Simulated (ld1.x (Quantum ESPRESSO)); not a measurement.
**Pseudopotential generation for cerium: PAW, PBE**

Aim: build the potential from the settings below, then test how well it stands in for the atom: other configurations, scattering, ghost states and the plane-wave cutoff that it needs.

The numbers are computed with ld1.x (Quantum ESPRESSO) 7.5 (PBE, scalar-relativistic, spin-unpolarised reference atom).

## 1. Settings

The settings as typed:

```
element                 : cerium (Ce, Z = 58)
type                    : PAW
frozen core             : [Kr]
valence charge          : 22
reference configuration : 4d10 4f1 5s2 5p6 5d1 6s2 6p0
partial waves           : 5s (bound): rcut 1.95, rcutus 2.40 bohr; 6s (bound): rcut 1.95, rcutus 2.40 bohr; 5p (bound): rcut 2.30, rcutus 2.45 bohr; 6p (bound, empty): rcut 2.30, rcutus 2.45 bohr; 4d (bound): rcut 1.00, rcutus 1.25 bohr; 5d (bound): rcut 1.00, rcutus 1.25 bohr; 4f (bound): rcut 1.70, rcutus 1.95 bohr; 4f channel at 3.45 Ry: rcut 1.70, rcutus 1.95 bohr
local potential         : all-electron potential smoothed inside 1.10 bohr (lloc = -1)
core correction         : Bessel-smoothed model core inside 1.20 bohr
augmentation charge     : BESSEL, radius 1.15 bohr
```

An earlier all-electron run gives the scale for the radii.

All-electron outer shells of the reference configuration (PBE, scalar-relativistic, ld1.x):

| shell | level (eV) | outermost node (bohr) | outermost maximum (bohr) |
| --- | --- | --- | --- |
| 4s | -280.95 | 0.33 | 0.59 |
| 4p | -211.06 | 0.33 | 0.62 |
| 4d | -110.49 | 0.31 | 0.66 |
| 5s | -40.59 | 0.75 | 1.37 |
| 5p | -23.22 | 0.81 | 1.55 |
| 4f | -5.38 | – | 0.71 |
| 6s | -3.74 | 1.82 | 3.72 |
| 5d | -3.06 | 0.92 | 2.15 |
| 6p | -1.35 | 2.16 | 4.90 |

## 2. Generation

Contents of Ce.in:

```
 &input
   title='Ce', zed=58., rel=1, dft='PBE', iswitch=3,
   config='[Xe] 4f1 5d1 6s2 6p0',
   nld=4, rlderiv=2.65, eminld=-10.0, emaxld=5.0, deld=0.04
 /
 &inputp
   pseudotype=3, lpaw=.true., tm=.true., lloc=-1, rcloc=1.10,
   nlcc=.true., new_core_ps=.true., rcore=1.20,
   which_augfun='BESSEL', rmatch_augfun=1.15,
   file_pseudopw='Ce.UPF', file_wfcaegen='ae.wfc', file_wfcncgen='nc.wfc', file_beta='beta', file_chi='chi', file_wfcusgen='us.wfc'
 /
8
5S  1  0   2.00   0.00  1.95  2.40  0.0
6S  2  0   2.00   0.00  1.95  2.40  0.0
5P  2  1   6.00   0.00  2.30  2.45  0.0
6P  3  1   0.00   0.00  2.30  2.45  0.0
4D  3  2  10.00   0.00  1.00  1.25  0.0
5D  4  2   1.00   0.00  1.00  1.25  0.0
4F  4  3   1.00   0.00  1.70  1.95  0.0
4F  4  3   0.00   3.45  1.70  1.95  0.0
 &test
   configts(1)='4d10 4f1 5s2 5p6 5d1 6s2 6p0'
 /
```

Run with:

```
ld1.x < Ce.in > Ce.out
```

What the program wrote to Ce.out (without the banner and most projector matrices):

```text
     Program LD1 v.7.5
     --------------------------- All-electron run ----------------------------

     Ce
     scalar relativistic calculation

     atomic number is 58.00
     dft =PBE   lsd =0 sic =0 latt =0  beta=0.20 tr2=1.0E-14
     Exchange-correlation= PBE
                           (   1   4   3   4   0   0   0)
     mesh =1255 r(mesh) = 100.94310 a.u. xmin = -7.00 dx = 0.01250
     1 Ry =  13.60569312 eV, c = 137.03599908

     n l     nl                  e(Ry)          e(Ha)          e(eV)
     1 0     1S 1( 2.00)     -2959.8822     -1479.9411    -40271.2494
     2 0     2S 1( 2.00)      -473.9186      -236.9593     -6447.9906
     2 1     2P 1( 6.00)      -424.4245      -212.2122     -5774.5890
     3 0     3S 1( 2.00)      -102.0511       -51.0255     -1388.4756
     3 1     3P 1( 6.00)       -86.3125       -43.1563     -1174.3417
     4 0     4S 1( 2.00)       -20.6496       -10.3248      -280.9523
     4 1     4P 1( 6.00)       -15.5126        -7.7563      -211.0600
     3 2     3D 1(10.00)       -63.9638       -31.9819      -870.2723
     5 0     5S 1( 2.00)        -2.9833        -1.4916       -40.5896
     5 1     5P 1( 6.00)        -1.7070        -0.8535       -23.2249
     4 2     4D 1(10.00)        -8.1205        -4.0602      -110.4850
     4 3     4F 1( 1.00)        -0.3955        -0.1978        -5.3816
     5 2     5D 1( 1.00)        -0.2248        -0.1124        -3.0589
     6 0     6S 1( 2.00)        -0.2752        -0.1376        -3.7445
     6 1     6P 1( 0.00)        -0.0991        -0.0495        -1.3482

     final scf error:  9.3E-15 reached in  34 iterations

     Etot =  -17720.920199 Ry,   -8860.460100 Ha, -241105.402090 eV

     Ekin =   18783.408991 Ry,    9391.704496 Ha,  255561.298541 eV
     Encl =  -42926.196824 Ry,  -21463.098412 Ha, -584040.660919 eV
     Eh   =    6840.264268 Ry,    3420.132134 Ha,   93066.536514 eV
     Exc  =    -418.396635 Ry,    -209.198318 Ha,   -5692.576226 eV

     normalization and overlap integrals

     s(1S/1S) =  1.000000  <r> =   0.0246  <r2> =    0.0008  r(max) =   0.0158
     s(2S/2S) =  1.000000  <r> =   0.1052  <r2> =    0.0131  r(max) =   0.0887
     s(2P/2P) =  1.000000  <r> =   0.0924  <r2> =    0.0104  r(max) =   0.0717
     s(3S/3S) =  1.000000  <r> =   0.2786  <r2> =    0.0887  r(max) =   0.2534
     s(3P/3P) =  1.000000  <r> =   0.2767  <r2> =    0.0887  r(max) =   0.2502
     s(4S/4S) =  1.000000  <r> =   0.6373  <r2> =    0.4581  r(max) =   0.5928
     s(4P/4P) =  1.000000  <r> =   0.6748  <r2> =    0.5175  r(max) =   0.6154
     s(3D/3D) =  1.000000  <r> =   0.2536  <r2> =    0.0758  r(max) =   0.2049
     s(5S/5S) =  1.000000  <r> =   1.5175  <r2> =    2.5863  r(max) =   1.3697
     s(5P/5P) =  1.000000  <r> =   1.7596  <r2> =    3.5093  r(max) =   1.5520
     s(4D/4D) =  1.000000  <r> =   0.7442  <r2> =    0.6422  r(max) =   0.6551
     s(4F/4F) =  1.000000  <r> =   1.1051  <r2> =    1.6272  r(max) =   0.7061
     s(5D/5D) =  1.000000  <r> =   2.9518  <r2> =   10.5529  r(max) =   2.1480
     s(6S/6S) =  1.000000  <r> =   4.3478  <r2> =   21.4049  r(max) =   3.7231
     s(6P/6P) =  1.000000  <r> =   5.9220  <r2> =   40.2248  r(max) =   4.9016

     ------------------------ End of All-electron run ------------------------

     --------------------- Generating PAW atomic setup --------------------

      Generating local potential from pseudized AE potential:
      Matching radius rcloc =   1.1000

      Local pseudo, rcloc= 1.094 Estimated cut-off energy=    20.59 Ry

      Computing core charge for nlcc:

       r > 1.21 : true rho core
      Core charge pseudized with two Bessel functions
      Integrated core pseudo-charge :   6.66
      Wfc-us  5S rcutus= 2.374  Estimated cut-off energy=     9.77 Ry
      Wfc-us  6S rcutus= 2.374  Estimated cut-off energy=    19.52 Ry
      Wfc-us  5P rcutus= 2.434  Estimated cut-off energy=    14.12 Ry
      Wfc-us  6P rcutus= 2.434  Estimated cut-off energy=    24.50 Ry
      Wfc-us  4D rcutus= 1.239  Estimated cut-off energy=    79.74 Ry
      Wfc-us  5D rcutus= 1.239  Estimated cut-off energy=   140.65 Ry
      Wfc-us  4F rcutus= 1.944  Estimated cut-off energy=    42.36 Ry
      Wfc-us  4F rcutus= 1.944  Estimated cut-off energy=    39.81 Ry

     Required augmentation: BESSEL   radius:    1.150000
     Suggested rho cutoff for augmentation: 114.06 Ry

     Estimated PAW energy = -788.752401 Ryd

     The PAW screened D coefficients
    18.35849     8.76723     0.00000     0.00000     0.00000     0.00000
     0.00000     0.00000
     8.76723     4.18151     0.00000     0.00000     0.00000     0.00000
     0.00000     0.00000
     0.00000     0.00000     3.58157     1.41829     0.00000     0.00000
     0.00000     0.00000
     0.00000     0.00000     1.41829     0.52669     0.00000     0.00000
     0.00000     0.00000
     0.00000     0.00000     0.00000     0.00000    -5.03932     0.49650
     0.00000     0.00000
     0.00000     0.00000     0.00000     0.00000     0.49650    -0.75943
     0.00000     0.00000
     0.00000     0.00000     0.00000     0.00000     0.00000     0.00000
    -0.86888     0.30746
     0.00000     0.00000     0.00000     0.00000     0.00000     0.00000
     0.30746     0.59234

     The PAW descreened D coefficients (US)
    -8.52972    -4.04689     0.00000     0.00000     0.00000     0.00000
     0.00000     0.00000
    -4.04689    -1.89297     0.00000     0.00000     0.00000     0.00000
     0.00000     0.00000
     0.00000     0.00000    -2.69506    -2.01629     0.00000     0.00000
     0.00000     0.00000
     0.00000     0.00000    -2.01629    -0.94909     0.00000     0.00000
     0.00000     0.00000
     0.00000     0.00000     0.00000     0.00000     6.52862    -2.81255
     0.00000     0.00000
     0.00000     0.00000     0.00000     0.00000    -2.81255    -5.41752
     0.00000     0.00000
     0.00000     0.00000     0.00000     0.00000     0.00000     0.00000
    20.28576     8.67983
     0.00000     0.00000     0.00000     0.00000     0.00000     0.00000
     8.67983     2.64117

     ------------------- End of pseudopotential generation -------------------

     [... the all-electron block is printed once more ...]


     Computing logarithmic derivative in   2.64013
     Computing logarithmic derivative in   2.64013
     Computing the partial wave expansion
     R is outside the sphere for l=    0 j= 0.00
     R is outside the sphere for l=    0 j= 0.00
     R is outside the sphere for l=    1 j= 0.00
     R is outside the sphere for l=    1 j= 0.00
     R is outside the sphere for l=    2 j= 0.00
     R is outside the sphere for l=    2 j= 0.00
     R is outside the sphere for l=    3 j= 0.00
     R is outside the sphere for l=    3 j= 0.00

     ---------------------- Testing the pseudopotential ----------------------

     Ce
     scalar relativistic calculation

     atomic number is 58.00   valence charge is 22.00
     dft = SLA  PW   PBX  PBC   lsd =0 sic =0 latt =0  beta=0.20 tr2=1.0E-14
     mesh =1255 r(mesh) = 100.94310 xmin = -7.00 dx = 0.01250

     n l     nl             e AE (Ry)        e PS (Ry)    De AE-PS (Ry)
     3 2     4D   1(10.00)       -8.12049       -8.11907       -0.00143
     4 3     4F   1( 1.00)       -0.39554       -0.39435       -0.00120
     1 0     5S   1( 2.00)       -2.98328       -2.98330        0.00002
     2 1     5P   1( 6.00)       -1.70700       -1.70689       -0.00011
     4 2     5D   1( 1.00)       -0.22482       -0.22468       -0.00014
     2 0     6S   1( 2.00)       -0.27522       -0.27525        0.00003
     3 1     6P   1( 0.00)       -0.09909       -0.09909        0.00000

     eps = 3.7E-15  iter = 19

     Etot =  -17720.920199 Ry,   -8860.460100 Ha, -241105.402090 eV
     Etotps =  -788.752386 Ry,    -394.376193 Ha,  -10731.522920 eV

     Ekin =     646.844778 Ry,     323.422389 Ha,    8800.771549 eV
     Encl =   -1346.139282 Ry,    -673.069641 Ha,  -18315.157967 eV
     Ehrt =     328.941356 Ry,     164.470678 Ha,    4475.475145 eV
     Ecxc =    -418.399239 Ry,    -209.199619 Ha,   -5692.611646 eV
     (Ecc =     -13.222198 Ry,      -6.611099 Ha,    -179.897163 eV)

     ---------------------- End of pseudopotential test ----------------------
```

Run time: 3.1 s. Hardware: 1 thread of Neoverse-V1, shared host. (Generation and the later configuration tests together.)

Partial waves on a coarse radial grid (AE all-electron, PS pseudo):

```csv
r (bohr),6s AE,6s PS
0.123,-0.0077,-0.1219
0.245,-0.0912,-0.2351
0.368,0.0778,-0.3346
0.490,0.1622,-0.4129
0.613,0.1122,-0.4674
0.735,-0.0022,-0.4954
0.858,-0.1195,-0.4974
0.980,-0.2053,-0.4754
1.103,-0.2513,-0.4325
1.225,-0.2592,-0.3736
1.348,-0.2360,-0.3026
1.470,-0.1904,-0.2254
1.593,-0.1294,-0.1446
1.715,-0.0605,-0.0650
1.838,0.0124,0.0126
1.960,0.0842,0.0857
2.083,0.1535,0.1545
2.205,0.2175,0.2178
2.328,0.2762,0.2762
2.450,0.3282,0.3282
2.573,0.3741,0.3741
2.695,0.4135,0.4135
2.818,0.4472,0.4472
2.940,0.4750,0.4750
3.063,0.4979,0.4979
3.185,0.5158,0.5158
```

[end of part 1 of 2]
